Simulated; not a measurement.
# W: the cost of one run

Computed with an electronic-structure code (DFT PBEsol, scalar-relativistic, plane waves, PAW, unless a step's input says otherwise).

## Step 1: The starting structure

The structure is trigonal, space group R-3m (No. 166). Conventional cell: a = 3.015 Å, b = 3.015 Å, c = 5.841 Å, α = 90.00°, β = 90.00°, γ = 120.00°. W (site symmetry -3m) is surrounded by 6 W at 2.61 Å.

As a file:

```
CELL_PARAMETERS angstrom
1.50763 0.87043 1.94684
-1.50763 0.87043 1.94684
0.00000 -1.74086 1.94684
ATOMIC_POSITIONS crystal
W 0.00000 0.00000 0.00000
```

This is candidate A: alpha-mercury type (R-3m, No. 166).

(A quick probe on a coarse mesh, which set the mesh and smearing, is not shown.)

## Step 3: A loose first relaxation (candidate A)

Contents of input.yaml:

```yaml
crystal:
  lattice:
    - [1.5076268835, 0.8704287871, 1.9468425268]
    - [-1.5076268835, 0.8704287871, 1.9468425268]
    - [0.0, -1.740857574, 1.9468425268]
  atoms:
    - { symbol: W, position: [0.0, 0.0, 0.0] }
basis:
  ecutwfc: 420
kpoints:
  mp_grid: { grid: [9, 9, 9] }
hamiltonian:
  xc: pbesol
scf:
  occupations: { method: gaussian, width: 0.1 }
  lower_state_search: "off"
output:
  forces: true
  stress: true
  eigenvalues: true
relax:
  adjacent_minimum: "off"
  f_tol: 0.04
  max_steps: 70
  cell: { stress_tol: 0.4 }
```

What time and memory should one allow on 1 thread of an Arm CPU, shared host?

About 4.7 s, with a peak of 0.27 GiB.
